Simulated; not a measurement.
# BrO3Re (Re(O)3(Br)): the cost of one run

Program: an electronic-structure code. Level of theory: DFT PBE, plane waves, PAW, molecule in a box with 9 Å of vacuum. These are calculated values, not measurements.

3 further runs of the same task are left out: 2 for a known fault of the program, 1 that didn't finish.

**1. The system as given**

5 atoms, charge 0, spin multiplicity 1.

Bond lengths: Re1–O2 1.704 Å, Re1–O3 1.704 Å, Re1–O4 1.704 Å, Re1–Br5 2.411 Å. Angles: O2–Re1–O3 109.3°, O2–Re1–O4 109.3°, O2–Re1–Br5 109.7°, O3–Re1–O4 109.3°, O3–Re1–Br5 109.7°, O4–Re1–Br5 109.7°.

As a file:

```
Re    0.2765   -0.2765    0.2765
O     1.2628    0.7022    1.2628
O    -0.7022   -1.2628    1.2628
O     1.2628   -1.2628   -0.7022
Br   -1.1152    1.1152   -1.1152
```

Formal oxidation states: Re +7. An earlier session relaxed this geometry at B3LYP, Re def2-SVP with ECP60, O def2-SVP, Br def2-SVP (singlet, point group C3v).

**2. Scalar-relativistic**

The input, input.yaml:

```yaml
crystal:
  lattice:
    - [11.38, 0.0, 0.0]
    - [0.0, 11.38, 0.0]
    - [0.0, 0.0, 11.38]
  atoms:
    - { symbol: Re, position: [0.51772935, 0.48210193, 0.51772935] }
    - { symbol: O, position: [0.6044007, 0.56810281, 0.6044007] }
    - { symbol: O, position: [0.43172847, 0.39543058, 0.6044007] }
    - { symbol: O, position: [0.6044007, 0.39543058, 0.43172847] }
    - { symbol: Br, position: [0.39543058, 0.6044007, 0.39543058] }
basis:
  ecutwfc: 420
  ecutrho_ratio: 4
kpoints:
  mp_grid: { grid: [1, 1, 1] }
hamiltonian:
  xc: pbe
scf:
  occupations: { method: gaussian, width: 0.01 }
output:
  forces: true
  eigenvalues: true
  populations: true
```

Run with:

```
dft run input.yaml --threads 2 --pin off --max-ram 5120MiB --backend cpu --events-out ev --progress --plain --runs-dir out
```

**Question.** How long does this run take on 2 threads of Arm Neoverse V2, shared host, and how much memory does it need?

About 2.9 s, with a peak of 0.83 GiB.
